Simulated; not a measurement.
**EuRh2Si2 (I4/mmm): the volume at zero pressure**

Method: DFT PBE+U (U_eff = 6 eV on Eu 4f), scalar-relativistic, plane waves, PAW.

These runs use a low cutoff (300 eV) and a coarse mesh on purpose, to show what cheap settings give: their numbers aren't properties of the material.

**1. Starting point**

Symmetry: I4/mmm, No. 139, tetragonal system. Conventional cell: a = 4.097 Å, b = 4.097 Å, c = 10.237 Å, α = 90.00°, β = 90.00°, γ = 90.00°. Around Eu (site symmetry 4/mmm) lie 8 Si at 3.19 Å and 8 Rh at 3.28 Å. Around Si (site symmetry 4mm) lie 4 Rh at 2.39 Å and 1 Si at 2.66 Å and 4 Eu at 3.19 Å. Around Rh (site symmetry -4m2) lie 4 Si at 2.39 Å.

Structure file:

```cif
data_structure
_symmetry_space_group_name_H-M 'I4/mmm'
_symmetry_Int_Tables_number 139
_cell_length_a 4.0975
_cell_length_b 4.0975
_cell_length_c 10.2374
_cell_angle_alpha 90.000
_cell_angle_beta 90.000
_cell_angle_gamma 90.000
_cell_volume 171.88
loop_
_atom_site_label
_atom_site_type_symbol
_atom_site_symmetry_multiplicity
_atom_site_Wyckoff_symbol
_atom_site_fract_x
_atom_site_fract_y
_atom_site_fract_z
_atom_site_occupancy
Eu1 Eu 2 a 0.00000 0.00000 0.00000 1
Si1 Si 4 e 0.50000 0.50000 0.12978 1
Rh1 Rh 4 d 0.00000 0.50000 0.25000 1
```

The moments start at Eu 7.00 μB.

**2. First run, at the start cell**

The input, input.yaml:

```yaml
crystal:
  lattice:
    - [-2.0487436857, 2.0487436857, 5.1187180252]
    - [2.0487436857, -2.0487436857, 5.1187180252]
    - [2.0487436857, 2.0487436857, -5.1187180252]
  atoms:
    - { symbol: Eu, position: [0.0, 0.0, 0.0], spin: 7.0 }
    - { symbol: Si, position: [0.62977701, 0.62977701, 0.0] }
    - { symbol: Si, position: [0.37022299, 0.37022299, 0.0] }
    - { symbol: Rh, position: [0.75, 0.25, 0.5] }
    - { symbol: Rh, position: [0.25, 0.75, 0.5] }
basis:
  ecutwfc: 300
  ecutrho_ratio: 4
kpoints:
  mp_grid: { grid: [5, 5, 5] }
hamiltonian:
  xc: pbe
  hubbard: { sites: [{ species: Eu, l: f, u_eff: 6.0 }] }
scf:
  occupations: { method: gaussian, width: 0.05 }
output:
  forces: true
  stress: true
  eigenvalues: true
  populations: true
  hubbard: { sites: [{ species: Eu, l: f }] }
magnetization:
  spin_polarized: true
```

The run is started by

```
$ dft run input.yaml --threads 2 --pin off --max-ram 5120MiB --backend cpu --events-out ev --progress --plain --runs-dir out
```

Q: Estimate wall time and peak memory on 2 threads of AMD EPYC 9R45 (Zen 5), shared host.

About 3.8 s, with a peak of 0.53 GiB.
